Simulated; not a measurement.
# Sc: one candidate structure, part 2 of 2

Where does Sc go from the start given, iodine type (Cmce, No. 64)?

DFT r2SCAN, scalar-relativistic, plane waves, PAW. The steps go on from the part before.

**4. Full relaxation**

The input, input.yaml:

```yaml
crystal:
  lattice:
    - [-1.6533919804, 1.6533919804, 2.2845928517]
    - [1.6533919804, -1.6533919804, 2.2845928517]
    - [1.6533919804, 1.6533919804, -2.2845928517]
  atoms:
    - { symbol: Sc, position: [0.0, 0.0, 0.0] }
basis:
  ecutwfc: 500
kpoints:
  mp_grid: { grid: [24, 24, 24] }
hamiltonian:
  xc: r2scan
scf:
  occupations: { method: gaussian, width: 0.1 }
output:
  forces: true
  stress: true
  eigenvalues: true
relax:
  adjacent_minimum: "off"
  f_tol: 0.01
  max_steps: 80
  cell: { stress_tol: 0.05 }
```

Log:

```text
Warning: RAYON_NUM_THREADS=1 ignored (pool sized by the plan → 1); use --threads N
Engine: dft, x86_64-unknown-linux-gnu
Pseudopotentials: kind: paw
Pseudopotential: Sc, paw, valence charge 11, recommended cutoff 500 eV (meta_gga), Sc.paw
Functional definition: r2SCAN
  parameter k0 = 0.174
  parameter k1 = 0.065
  parameter a1 = 4.9479
  exchange = r2scan_x(k0 = k0, k1 = k1, a1 = a1)
  correlation = r2scan_c
Crystal: 1 atoms, lattice volume = 24.982 Å³
Basis set: ecut = 500 eV, 629 PW (Γ), exchange–correlation on 96×96×96 points (64 copies of the dense FFT grid, shifted against one another)
Bands: 10, of which v1, the nominal top of the filled ones, is band 6 counted from 1 (5 counted from 0)
Symmetry: 16 space group operations
Space group: I4/mmm (ITA 139), of the structure as read, at distance tolerance 2.9e-5 Å
k-points: 1063 of 13824
Non-local potential: Sc, projectors of the file, l = 0: 3, l = 1: 2, l = 2: 3, l = 3: 1
PAW form: soft (Blöchl's): semilocal exchange-correlation on the pseudo side does not see the compensation charge
PAW frozen core: Sc, regenerated for the run's functional (the file was generated under x = pbe(κ = 0.804, μ = 0.2195149727645171), c = pbe(β = 0.06672455060314922))
PAW one-centre angular grid: Sc, 590 points (default); XC on 160 Gauss nodes
Initial density: superposition of atomic densities (neutral atoms: chi_scale 0, normalization atom), corrected by the library's trained network
Initial wavefunctions: pseudopotential atomic-orbital guess
Functional: x = r2scan, c = r2scan; τ floored in thin density (d = 2e-4 eV/Å³)
SCF iter   1: F=—  HF=-2140.505856 eV  |F-HF|=—  |Δ(HF+E_count)|=         —  Δρ=1.10e-2  dr2=3.13e-2  dr2_τ=2.38e-3  ethr=1.77e-3  ⟨swp⟩=4.2  Hψ=57325  notcnv=0
preconditioner: auto → none  [metal: Δε(μ)=0.003 eV  Ē_g=4.257 eV  σ=0.100 eV  W_gap=0.01  n_scr=8 (ndim 8)  ℏωp=12.9 eV  f_vac=0.000  D(μ)=1.92/eV (n_scr^D=14)  sad-step TF]
SCF iter   2: F=—  HF=-2140.518009 eV  |F-HF|=—  |Δ(HF+E_count)|=   1.22e-2  Δρ=4.77e-3  dr2=6.89e-3  dr2_τ=2.09e-4  ethr=2.85e-4  ⟨swp⟩=3.0  Hψ=27730  notcnv=0  defer=202
SCF iter   3: F=—  HF=-2140.516523 eV  |F-HF|=—  |Δ(HF+E_count)|=   1.49e-3  Δρ=7.43e-4  dr2=7.06e-5  dr2_τ=2.65e-5  ethr=6.27e-5  ⟨swp⟩=2.9  Hψ=20643  notcnv=0  defer=202
SCF iter   4: F=—  HF=-2140.516606 eV  |F-HF|=—  |Δ(HF+E_count)|=   8.31e-5  Δρ=2.02e-4  dr2=5.06e-6  dr2_τ=5.80e-7  ethr=6.42e-7  ⟨swp⟩=2.0  Hψ=15115  notcnv=0  defer=202
iter 5 did not close the SCF: its close was put off for the readings that it lacked (scf_convergence_deferred on its scf_iter line)
SCF iter   5: F=-2140.516613 eV  HF=-2140.516613 eV  |F-HF|=5.69e-8  |Δ(HF+E_count)|=   7.12e-6  Δρ=2.00e-5  dr2=3.97e-8  dr2_τ=8.15e-9  ethr=4.60e-8  ⟨swp⟩=3.0  Hψ=16103  notcnv=0  defer=202
SCF iter   6: F=-2140.516613 eV  HF=-2140.516613 eV  |F-HF|=6.55e-10  |Δ(HF+E_count)|=   6.49e-8  Δρ=2.09e-6  dr2=1.26e-9  dr2_τ=8.72e-11  ethr=3.61e-10  ⟨swp⟩=2.7  Hψ=38759  notcnv=0
SCF 1 converged in 6 iterations: F = -2140.516613 eV  dr2 = 1.26e-9
relax step   1: F+E_penalty+E_count = -2140.51661292 eV  Δ(F+E_penalty+E_count) = +0.000e0 eV  max|allowed force component| = 0.000e0 eV/Å  Δτ_max = 0.0000 Å  P = +0.260 GPa  Ω = 24.982 Å³  (6 SCF iters, dr2 threshold 1.00e-7 eV, accepted)
Crystal: 1 atoms, lattice volume = 25.121 Å³
Initial density: handed on by an earlier stage of this run
Initial wavefunctions: those handed on with the density
iter 1 solved again at ethr=5.07e-8 eV; its pass at ethr=3.10e-3 eV (dr2=5.58e-6 eV) is discarded
SCF iter   1: F=—  HF=-2140.516182 eV  |F-HF|=—  |Δ(HF+E_count)|=         —  Δρ=1.73e-4  dr2=4.53e-6  dr2_τ=2.76e-4  ethr=5.07e-8  ⟨swp⟩=3.1  Hψ=77132  notcnv=0
preconditioner: auto → none  [metal: Δε(μ)=0.002 eV  Ē_g=4.112 eV  σ=0.100 eV  W_gap=0.01  n_scr=8 (ndim 8)  ℏωp=12.8 eV  f_vac=0.000  D(μ)=2.01/eV (n_scr^D=18)]
SCF iter   2: F=—  HF=-2140.516768 eV  |F-HF|=—  |Δ(HF+E_count)|=   5.86e-4  Δρ=1.62e-4  dr2=5.99e-6  dr2_τ=1.16e-7  ethr=4.12e-8  ⟨swp⟩=2.0  Hψ=16719  notcnv=0
SCF iter   3: F=—  HF=-2140.516770 eV  |F-HF|=—  |Δ(HF+E_count)|=   2.64e-6  Δρ=6.15e-5  dr2=7.68e-7  dr2_τ=1.88e-8  ethr=4.12e-8  ⟨swp⟩=1.6  Hψ=12826  notcnv=0
SCF iter   4: F=-2140.516771 eV  HF=-2140.516771 eV  |F-HF|=1.10e-9  |Δ(HF+E_count)|=   5.61e-7  Δρ=4.26e-6  dr2=3.23e-9  dr2_τ=1.88e-10  ethr=9.09e-10  ⟨swp⟩=2.1  Hψ=36985  notcnv=0
SCF 2 converged in 4 iterations: F = -2140.516771 eV  dr2 = 3.23e-9
relax step   2: F+E_penalty+E_count = -2140.51677097 eV  Δ(F+E_penalty+E_count) = -1.581e-4 eV  max|allowed force component| = 0.000e0 eV/Å  Δτ_max = 0.0000 Å  P = -0.032 GPa  Ω = 25.121 Å³  energy of the carried Pulay correction = -8.142e-5 eV  (4 SCF iters, dr2 threshold 1.00e-7 eV, accepted)
Crystal: 1 atoms, lattice volume = 25.152 Å³
iter 1 solved again at ethr=8.06e-8 eV; its pass at ethr=3.10e-3 eV (dr2=8.87e-6 eV) is discarded
SCF iter   1: F=—  HF=-2140.516456 eV  |F-HF|=—  |Δ(HF+E_count)|=         —  Δρ=2.37e-4  dr2=7.78e-6  dr2_τ=2.14e-4  ethr=8.06e-8  ⟨swp⟩=3.2  Hψ=76641  notcnv=0
preconditioner: auto → none  [metal: Δε(μ)=0.001 eV  Ē_g=4.108 eV  σ=0.100 eV  W_gap=0.00  n_scr=8 (ndim 8)  ℏωp=12.8 eV  f_vac=0.000  D(μ)=2.01/eV (n_scr^D=14)]
SCF iter   2: F=—  HF=-2140.516901 eV  |F-HF|=—  |Δ(HF+E_count)|=   4.45e-4  Δρ=2.38e-4  dr2=1.31e-5  dr2_τ=1.86e-7  ethr=7.08e-8  ⟨swp⟩=2.0  Hψ=16682  notcnv=0
SCF iter   3: F=—  HF=-2140.516905 eV  |F-HF|=—  |Δ(HF+E_count)|=   3.76e-6  Δρ=1.45e-4  dr2=4.93e-6  dr2_τ=6.44e-8  ethr=7.08e-8  ⟨swp⟩=1.0  Hψ=10630  notcnv=0
SCF iter   4: F=—  HF=-2140.516908 eV  |F-HF|=—  |Δ(HF+E_count)|=   2.38e-6  Δρ=3.17e-5  dr2=2.52e-7  dr2_τ=6.20e-9  ethr=4.48e-8  ⟨swp⟩=2.0  Hψ=14833  notcnv=0
SCF iter   5: F=—  HF=-2140.516908 eV  |F-HF|=—  |Δ(HF+E_count)|=   4.86e-8  Δρ=1.87e-5  dr2=8.84e-8  dr2_τ=2.02e-9  ethr=2.29e-9  ⟨swp⟩=1.0  Hψ=10630  notcnv=0
SCF iter   6: F=-2140.516908 eV  HF=-2140.516908 eV  |F-HF|=8.70e-9  |Δ(HF+E_count)|=   1.45e-8  Δρ=1.24e-5  dr2=3.93e-8  dr2_τ=8.48e-10  ethr=5.74e-10  ⟨swp⟩=3.0  Hψ=26735  notcnv=0
SCF 3 converged in 6 iterations: F = -2140.516908 eV  dr2 = 3.93e-8
relax step   3: F+E_penalty+E_count = -2140.51690769 eV  Δ(F+E_penalty+E_count) = -1.367e-4 eV  max|allowed force component| = 0.000e0 eV/Å  Δτ_max = 0.0000 Å  P = -0.094 GPa  Ω = 25.152 Å³  energy of the carried Pulay correction = -9.894e-5 eV  (6 SCF iters, dr2 threshold 6.31e-8 eV, accepted)
Crystal: 1 atoms, lattice volume = 25.108 Å³
Basis set: ecut = 500 eV, 613 PW (Γ), exchange–correlation on 96×96×96 points (64 copies of the dense FFT grid, shifted against one another)
iter 1 solved again at ethr=1.29e-7 eV; its pass at ethr=3.10e-3 eV (dr2=1.41e-5 eV) is discarded
SCF iter   1: F=—  HF=-2140.516338 eV  |F-HF|=—  |Δ(HF+E_count)|=         —  Δρ=2.98e-4  dr2=1.31e-5  dr2_τ=3.28e-4  ethr=1.29e-7  ⟨swp⟩=2.5  Hψ=73708  notcnv=0
preconditioner: auto → none  [metal: Δε(μ)=0.003 eV  Ē_g=4.114 eV  σ=0.100 eV  W_gap=0.02  n_scr=8 (ndim 8)  ℏωp=12.8 eV  f_vac=0.000  D(μ)=2.00/eV (n_scr^D=14)]
SCF iter   2: F=—  HF=-2140.517040 eV  |F-HF|=—  |Δ(HF+E_count)|=   7.02e-4  Δρ=3.00e-4  dr2=2.09e-5  dr2_τ=2.93e-7  ethr=1.19e-7  ⟨swp⟩=2.0  Hψ=16692  notcnv=0
SCF iter   3: F=—  HF=-2140.517046 eV  |F-HF|=—  |Δ(HF+E_count)|=   6.25e-6  Δρ=1.71e-4  dr2=6.86e-6  dr2_τ=9.15e-8  ethr=1.19e-7  ⟨swp⟩=1.0  Hψ=10630  notcnv=0
SCF iter   4: F=—  HF=-2140.517050 eV  |F-HF|=—  |Δ(HF+E_count)|=   3.47e-6  Δρ=2.91e-5  dr2=2.09e-7  dr2_τ=5.75e-9  ethr=6.23e-8  ⟨swp⟩=2.1  Hψ=15206  notcnv=0
SCF iter   5: F=—  HF=-2140.517050 eV  |F-HF|=—  |Δ(HF+E_count)|=   4.55e-8  Δρ=1.56e-5  dr2=6.29e-8  dr2_τ=1.51e-9  ethr=5.44e-10  ⟨swp⟩=3.7  Hψ=28094  notcnv=0
SCF iter   6: F=-2140.517050 eV  HF=-2140.517050 eV  |F-HF|=7.80e-9  |Δ(HF+E_count)|=   6.90e-9  Δρ=1.15e-5  dr2=3.38e-8  dr2_τ=7.74e-10  ethr=5.44e-10  ⟨swp⟩=3.0  Hψ=25814  notcnv=0
SCF 4 converged in 6 iterations: F = -2140.517050 eV  dr2 = 3.38e-8
relax step   4: F+E_penalty+E_count = -2140.51704970 eV  Δ(F+E_penalty+E_count) = -1.420e-4 eV  max|allowed force component| = 0.000e0 eV/Å  Δτ_max = 0.0000 Å  P = +0.000 GPa  Ω = 25.108 Å³  energy of the carried Pulay correction = -7.245e-5 eV  (6 SCF iters, dr2 threshold 5.98e-8 eV, accepted)
Crystal: 1 atoms, lattice volume = 25.106 Å³
Basis set: ecut = 500 eV, 609 PW (Γ), exchange–correlation on 96×96×96 points (64 copies of the dense FFT grid, shifted against one another)
iter 1 solved again at ethr=2.10e-8 eV; its pass at ethr=3.10e-3 eV (dr2=2.32e-6 eV) is discarded
SCF iter   1: F=—  HF=-2140.516967 eV  |F-HF|=—  |Δ(HF+E_count)|=         —  Δρ=1.14e-4  dr2=1.99e-6  dr2_τ=4.22e-5  ethr=2.10e-8  ⟨swp⟩=3.1  Hψ=73277  notcnv=0
preconditioner: auto → none  [metal: Δε(μ)=0.002 eV  Ē_g=4.115 eV  σ=0.100 eV  W_gap=0.01  n_scr=8 (ndim 8)  ℏωp=12.8 eV  f_vac=0.000  D(μ)=2.00/eV (n_scr^D=14)]
SCF iter   2: F=—  HF=-2140.517058 eV  |F-HF|=—  |Δ(HF+E_count)|=   9.06e-5  Δρ=1.15e-4  dr2=3.11e-6  dr2_τ=4.06e-8  ethr=1.81e-8  ⟨swp⟩=2.0  Hψ=16660  notcnv=0
SCF iter   3: F=—  HF=-2140.517058 eV  |F-HF|=—  |Δ(HF+E_count)|=   8.16e-7  Δρ=7.04e-5  dr2=1.17e-6  dr2_τ=1.54e-8  ethr=1.81e-8  ⟨swp⟩=1.0  Hψ=10630  notcnv=0
SCF iter   4: F=—  HF=-2140.517059 eV  |F-HF|=—  |Δ(HF+E_count)|=   6.34e-7  Δρ=1.41e-5  dr2=5.05e-8  dr2_τ=1.21e-9  ethr=1.07e-8  ⟨swp⟩=2.0  Hψ=14814  notcnv=0
SCF iter   5: F=—  HF=-2140.517059 eV  |F-HF|=—  |Δ(HF+E_count)|=   9.21e-9  Δρ=8.47e-6  dr2=1.84e-8  dr2_τ=3.92e-10  ethr=4.59e-10  ⟨swp⟩=1.0  Hψ=10630  notcnv=0
SCF iter   6: F=—  HF=-2140.517059 eV  |F-HF|=—  |Δ(HF+E_count)|=   3.80e-9  Δρ=4.49e-6  dr2=5.25e-9  dr2_τ=1.09e-10  ethr=1.67e-10  ⟨swp⟩=1.0  Hψ=10630  notcnv=0
SCF iter   7: F=—  HF=-2140.517059 eV  |F-HF|=—  |Δ(HF+E_count)|=   1.25e-9  Δρ=1.70e-6  dr2=7.66e-10  dr2_τ=1.53e-11  ethr=4.77e-11  ⟨swp⟩=1.0  Hψ=10630  notcnv=0
SCF iter   8: F=—  HF=-2140.517059 eV  |F-HF|=—  |Δ(HF+E_count)|=  1.98e-10  Δρ=3.53e-7  dr2=3.31e-11  dr2_τ=6.60e-13  ethr=6.96e-12  ⟨swp⟩=1.1  Hψ=11123  notcnv=0
SCF iter   9: F=-2140.517059 eV  HF=-2140.517059 eV  |F-HF|=9.09e-13  |Δ(HF+E_count)|=  7.73e-12  Δρ=9.51e-9  dr2=2.65e-14  dr2_τ=8.86e-16  ethr=1.00e-12  ⟨swp⟩=4.6  Hψ=33507  notcnv=0
SCF 5 converged in 9 iterations: F = -2140.517059 eV  dr2 = 2.65e-14
relax step   5: F+E_penalty+E_count = -2140.51705909 eV  Δ(F+E_penalty+E_count) = -9.392e-6 eV  max|allowed force component| = 0.000e0 eV/Å  Δτ_max = 0.0000 Å  P = +0.003 GPa  Ω = 25.106 Å³  energy of the carried Pulay correction = -7.137e-5 eV  (9 SCF iters, accepted)
Initial wavefunctions: pseudopotential atomic-orbital guess (no wavefunctions were taken with the density)
iter 1 solved again at ethr=3.06e-9 eV; its pass at ethr=3.10e-3 eV (dr2=3.36e-7 eV) is discarded
SCF iter   1: F=—  HF=-2140.517145 eV  |F-HF|=—  |Δ(HF+E_count)|=         —  Δρ=4.85e-5  dr2=6.18e-8  dr2_τ=7.13e-7  ethr=3.06e-9  ⟨swp⟩=3.0  Hψ=88256  notcnv=0
preconditioner: auto → none  [metal: Δε(μ)=0.004 eV  Ē_g=4.115 eV  σ=0.100 eV  W_gap=0.02  n_scr=8 (ndim 8)  ℏωp=12.8 eV  f_vac=0.000  D(μ)=2.00/eV (n_scr^D=14)]
SCF iter   2: F=—  HF=-2140.517145 eV  |F-HF|=—  |Δ(HF+E_count)|=   2.20e-7  Δρ=2.39e-5  dr2=1.48e-8  dr2_τ=3.29e-8  ethr=5.62e-10  ⟨swp⟩=2.5  Hψ=15856  notcnv=0
SCF iter   3: F=—  HF=-2140.517145 eV  |F-HF|=—  |Δ(HF+E_count)|=   4.49e-8  Δρ=1.47e-6  dr2=1.27e-10  dr2_τ=1.38e-10  ethr=1.35e-10  ⟨swp⟩=2.1  Hψ=15270  notcnv=0
SCF iter   4: F=—  HF=-2140.517145 eV  |F-HF|=—  |Δ(HF+E_count)|=  3.93e-10  Δρ=3.51e-7  dr2=1.40e-11  dr2_τ=7.19e-12  ethr=1.00e-12  ⟨swp⟩=5.0  Hψ=36154  notcnv=0
SCF iter   5: F=-2140.517145 eV  HF=-2140.517145 eV  |F-HF|=2.27e-12  |Δ(HF+E_count)|=  1.59e-11  Δρ=1.13e-7  dr2=2.41e-12  dr2_τ=4.85e-13  ethr=1.00e-12  ⟨swp⟩=4.7  Hψ=33781  notcnv=0
SCF 6 converged in 5 iterations: F = -2140.517145 eV  dr2 = 2.41e-12
relax step   6: F+E_penalty+E_count = -2140.51714508 eV  Δ(F+E_penalty+E_count) = -8.599e-5 eV  max|allowed force component| = 0.000e0 eV/Å  Δτ_max = 0.0000 Å  P = +0.005 GPa  Ω = 25.106 Å³  stress off target by 1.34e-2 GPa  SCF on the basis re-selected at this cell (its energy is not comparable with the rows above)  (5 SCF iters)
basis re-selected at this cell: Δ(F+E_penalty+E_count) = -8.599e-5 eV, ΔP = +0.002 GPa vs the last step (what re-selecting the basis moved, of the pressure what is left beyond the Pulay correction that the steps carried, after the strain that the cell walked since its last selection, with what the two solves' SCF thresholds leave and, on support functions, any second-order correction that the steps lacked; it is no measure of the basis error at this ecutwfc). This SCF's stress stands 1.34e-2 GPa from its target on what of the cell is left free (relax.cell.stress_tol is 5.00e-2 GPa) and its largest allowed force component is 0.00e0 eV/Å (relax.f_tol is 1.00e-2 eV/Å): within both
SCF converged after 5 iterations
Free energy (F): -2140.517145 eV
Harris-Foulkes:  -2140.517145 eV  (|F-HF|=2.27e-12)
Internal energy: -2140.507140 eV  (E = F + TS)
E sigma→0 (E₀):  -2140.512142 eV
Entropy (-TS):   -0.010005 eV (-10.005 meV/atom)
Fermi energy:    9.124710 eV
--- Per-component energies (eV) ---
  E_band       = -182.422322
  E_kinetic    = 259.804090
  E_local      = -846.801262  (includes V_loc(G=0)·N_el)
  E_nonlocal   = 81.833553
  E_hartree    = 287.853460
  E_xc         = -99.741563
  E_vxc        = -140.990260  (∫ρ·V_xc dr)
  E_paw        = -963.902079  (= ΣΔE_a)
  E_vpaw       = -121.292126  (= ΣTr[D̂ρ^β])
  E_aug_tail   = 0.000005  (compensation charges beyond the density's cutoff)
  E_vtau       = 9.316709  (kinetic-family band-sum trace: ∫τ·v_τ [+ j·A + Jᵃ·Aᵃ] dr)
  E_ewald      = -859.314852
  E_core_change = -0.238492  (= ΣΔE_core)
  E_smearing   = -0.010005  (= −TS)
  E_closure    = 0.000000  (closes the sum)
  Σ components = -2140.517145   (vs F -2140.517145, Δ=0.00e0)
--- Forces (eV/Å), atoms counted from 1 ---
  atom   1  Sc    -0.00000000     0.00000000     0.00000000
  max |Σ_I F_I| component: 4.93e-32 eV/Å
--- Stress (GPa, compression-positive) ---
        0.000406       0.000000       0.000000
        0.000000       0.000406       0.000000
        0.000000      -0.000000       0.013421
  P = ⅓ Tr σ = 0.0047 GPa (0.047 kbar)
--- Band table (eV; the first three rows and the last of 1063) ---
  k-point 0: bands = ["-42.5189", "-19.9414", "-19.9412", "-19.9412", "3.6095", "10.8912", "10.8912", "10.8960", "12.3094", "12.3149"]
  k-point 1: bands = ["-42.5177", "-19.9479", "-19.9438", "-19.9436", "3.6700", "10.8385", "10.9167", "10.9213", "12.2620", "12.3274"]
  k-point 2: bands = ["-42.5139", "-19.9671", "-19.9506", "-19.9503", "3.8498", "10.6881", "10.9931", "10.9974", "12.1197", "12.3681"]
  k-point 1062: bands = ["-42.4438", "-20.2996", "-20.0768", "-20.0768", "7.5992", "8.5729", "10.9393", "13.1930", "13.4034", "13.4034"]
--- Relaxed structure (5 steps of the walk, 5 accepted, 1 SCFs on fresh bases) ---
  F+E_penalty+E_count = -2140.51714508 eV   max|allowed force component| = 0.000e0 eV/Å   (the final SCF, on the basis selected at the relaxed cell)
  cell:  # Å, volume = 25.1063 Å³
    - [-1.6438156358853704, 1.6438156358853704, 2.322828709100562]
    - [1.6438156358853704, -1.6438156358853704, 2.322828709100562]
    - [1.6438156358853704, 1.6438156358853704, -2.322828709100562]
  atoms:
    - { symbol: Sc, position: [0.0, 0.0, 0.0] }
```

Run time: 84 s. Hardware: 1 thread of an x86-64 CPU, shared host; peak memory 0.86 GiB.

Step by step:

```csv
step,E - E(step 1) (eV/cell),largest force component (eV/Å),pressure (GPa),volume (Å³)
1,0.0000,0.0000,0.26,24.98
2,-0.0002,0.0000,-0.03,25.12
3,-0.0003,0.0000,-0.09,25.15
4,-0.0004,0.0000,0.00,25.11
5,-0.0004,0.0000,0.00,25.11
6,-0.0005,0.0000,0.00,25.11
```

Step 1 is the start. Step 6 repeats the geometry before it on a plane-wave basis chosen anew for that cell, so its energy need not be comparable with the rows above.

Lengths and angles in the start's conventional setting:

|  | before | after | change |
| --- | --- | --- | --- |
| a (Å) | 3.307 | 3.288 | -0.6 % |
| b (Å) | 3.307 | 3.288 | -0.6 % |
| c (Å) | 4.569 | 4.646 | +1.7 % |
| volume (Å³/atom) | 24.98 | 25.11 | +0.5 % |
| shortest distance (Å) | 3.269 | 3.286 | +0.5 % |
| space group (0.01 Å) | I4/mmm | Fm-3m | changed |

The run keeps the 16 symmetry operations of the start, so it could not have lowered the symmetry.

**5. Results**

The summary covers parts 1 to 2. Changes of volume or cell count from the first structure of part 1.

| quantity | value |
| --- | --- |
| cell (conventional) | a = 4.648 Å, b = 4.648 Å, c = 4.648 Å, α = 90.00°, β = 90.00°, γ = 90.00° |
| space group | Fm-3m (No. 225) |
| volume | 25.11 Å³/atom |
| gap on the mesh | none (metal) |

In words: The structure ended in another space group than at the start: Cmce to Fm-3m.
